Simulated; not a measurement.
# ZnB2S4: one candidate of a structure search, part 2 of 2

Aim: relax a trial structure of ZnB2S4 and see where it ends.

DFT PBE, scalar-relativistic, plane waves, PAW. Earlier steps stand in the parts before.

**4. Final relaxation**

The end of the coarse run is made exact in the group found at a tolerance of 0.06 Å and reduced to its primitive cell.

File input.yaml:

```yaml
crystal:
  lattice:
    - [0.0, 4.7807117446, 4.7807117446]
    - [4.7807117446, 0.0, 4.7807117446]
    - [4.7807117446, 4.7807117446, 0.0]
  atoms:
    - { symbol: Zn, position: [0.5, 0.5, 0.5] }
    - { symbol: B, position: [0.25, 0.25, 0.25] }
    - { symbol: B, position: [0.0, 0.0, 0.0] }
    - { symbol: S, position: [0.3630239965, 0.9109280104, 0.3630239965] }
    - { symbol: S, position: [0.3630239965, 0.3630239965, 0.3630239965] }
    - { symbol: S, position: [0.9109280104, 0.3630239965, 0.3630239965] }
    - { symbol: S, position: [0.3630239965, 0.3630239965, 0.9109280104] }
basis:
  ecutwfc: 420
kpoints:
  mp_grid: { grid: [8, 8, 8] }
hamiltonian:
  xc: pbe
scf:
  occupations: { method: gaussian, width: 0.1 }
output:
  forces: true
  stress: true
  eigenvalues: true
  write_density: true
  write_potential: true
  elf: true
  volumetric_format: npy
relax:
  adjacent_minimum: "off"
  f_tol: 0.01
  max_steps: 80
  cell: { stress_tol: 0.05 }
```

Run with:

```sh
dft run input.yaml --threads 1 --pin off --max-ram 2048MiB --backend cpu --events-out ev --progress --plain --runs-dir out
```

Standard output, cut to the lines that bear on the results:

```text
Warning: RAYON_NUM_THREADS=1 ignored (pool sized by the plan → 1); use --threads N
[...]
Pseudopotentials: kind: paw
Pseudopotential: Zn, paw, valence charge 12, recommended cutoff 420 eV (normal), Zn.paw
Pseudopotential: B, paw, valence charge 3, recommended cutoff 420 eV (normal), B.paw
Pseudopotential: S, paw, valence charge 6, recommended cutoff 420 eV (normal), S.paw
Functional definition: PBE
[...]
Crystal: 7 atoms, lattice volume = 218.528 Å³
Basis set: ecut = 420 eV, 4279 PW (Γ), exchange–correlation on 96×96×96 points (8 copies of the dense FFT grid, shifted against one another)
[...]
WARN: The input density's exchange-correlation potential varies sharply where the density is thin. Do not read a vacuum level from v_tot or v_xc, or from such a field of the output density. On a cell that repeats whose density bears no net charge and no dipole along the vacuum's axis use [...]
    - [0.0, 4.7807117446, 4.7807117446]
    - [4.7807117446, 0.0, 4.7807117446]
    - [4.7807117446, 4.7807117446, 0.0]
  atoms:
    - { symbol: Zn, position: [0.5, 0.5, 0.5] }
    - { symbol: B, position: [0.24999999999999994, 0.24999999999999994, 0.24999999999999994] }
    - { symbol: B, position: [-2.1807952268499525e-17, -2.1807952268499525e-17, -2.1807952268499525e-17] }
    - { symbol: S, position: [0.36302399652499995, 0.9109280104249999, 0.36302399652499995] }
    - { symbol: S, position: [0.36302399652499995, 0.36302399652499995, 0.36302399652499995] }
    - { symbol: S, position: [0.9109280104249999, 0.36302399652499995, 0.36302399652499995] }
    - { symbol: S, position: [0.36302399652499995, 0.36302399652499995, 0.9109280104249999] }
```

Run time: 40 s. Hardware: 1 thread of Arm Neoverse V2, shared host; peak memory 0.5 GiB.

The steps of the relaxation:

```
step  E - E(step 1) (eV/cell)  largest force component (eV/Å)  pressure (GPa)  volume (Å³)
   1                   0.0000                          0.0051            0.03       218.53
   2                   0.0000                          0.0051            0.03       218.53
```

Step 1 is the start. Step 2 repeats the geometry before it on a plane-wave basis chosen anew for that cell, so its energy need not be comparable with the rows above.

Lengths and angles in the start's conventional setting:

|  | before | after | change |
| --- | --- | --- | --- |
| a (Å) | 9.561 | 9.561 | 0.0 % |
| b (Å) | 9.561 | 9.561 | 0.0 % |
| c (Å) | 9.561 | 9.561 | 0.0 % |
| volume (Å³/atom) | 31.22 | 31.22 | 0.0 % |
| shortest distance (Å) | 1.872 | 1.872 | 0.0 % |
| space group (0.01 Å) | F-43m | F-43m | same |

The run keeps the 24 symmetry operations of the start, so it could not have lowered the symmetry.

The maps below are laid out on this run's own conventional cell (a, b, c = 9.561, 9.561, 9.561 Å).

Density in a lattice plane of the grid's cell (edges 9.56 and 9.56 Å, at 0.000 of the third edge), which holds Zn and B.

Ten even steps from ' ' (0.01 e/Å³) to '@' (46.00 e/Å³):
```
                        ..                      
                                                
                                                
                                                
                                                
                                                
                                                
                                                
..                                              
@@..                                          ..
..                                              
                                                
                                                
                                                
                                                
                                                
                                                
                                                
                        ..                      
                      ..@@..                    
```
Columns run along the first of these edges and rows up along the second, over one cell in 24 and 20 even steps from the bottom left corner. Atoms in the plane (fractional): Zn at (0.00, 0.50), Zn at (0.50, 0.00), B at (0.00, 0.00), B at (0.50, 0.50).

ELF in the same plane.

Ten even steps from '0' (0.00) to '9' (0.97):
```
899700122210001222100799
998200356421112465300279
420000367642124676300003
000000146641014664100000
002431013420002431013420
014664100000000000146641
124676300002430000367642
112465300289997200356421
001222100799899700122210
001110001898089810001110
001222100799899700122210
112465300279998200356421
124676300003420000367642
014664100000000000146641
002431013420002431013420
000000146641014664100000
430000367642124676300002
997200356421112465300289
899700122210001222100799
089810001110001110001898
```
Columns run along the first of these edges and rows up along the second, over one cell in 24 and 20 even steps from the bottom left corner. Atoms in the plane (fractional): Zn at (0.00, 0.50), Zn at (0.50, 0.00), B at (0.00, 0.00), B at (0.50, 0.50).

Both are smooth fields of the valence electrons: close to the nuclei they are not physical.

Maxima of ELF outside the ion cores: 0.97 in the shell around B, 0.8 Å from B; 0.89 on the S–B line, 0.8 Å from S; 0.89 beside S, off the lines to its neighbours, 0.9 Å from S.

**5. Results**

The summary covers parts 1 to 2. Changes of volume or cell count from the first structure of part 1.

```
                              quantity                                                                      value
symmetry at the end (tolerance 0.05 Å)                                                space group F-43m (No. 216)
                     conventional cell  a = 9.561 Å, b = 9.561 Å, c = 9.561 Å, α = 90.00°, β = 90.00°, γ = 90.00°
                                volume                                                              31.22 Å³/atom
              energy over the elements                                                              +1.06 eV/atom
                       gap on the mesh                                                               none (metal)
```

The space group F-43m (No. 216) is kept, and the volume per atom grows by 80.5 % from the first guess. With a positive formation energy it can't be a ground state. No finished test with a distortion of lower symmetry is shown, so the end may be a saddle point. The final runs have no spin polarisation, so no magnetic state was tried and one may lie lower. Where forces pass 15 eV/Å atoms stand far too close, the PAW spheres overlap strongly and those numbers are rough.
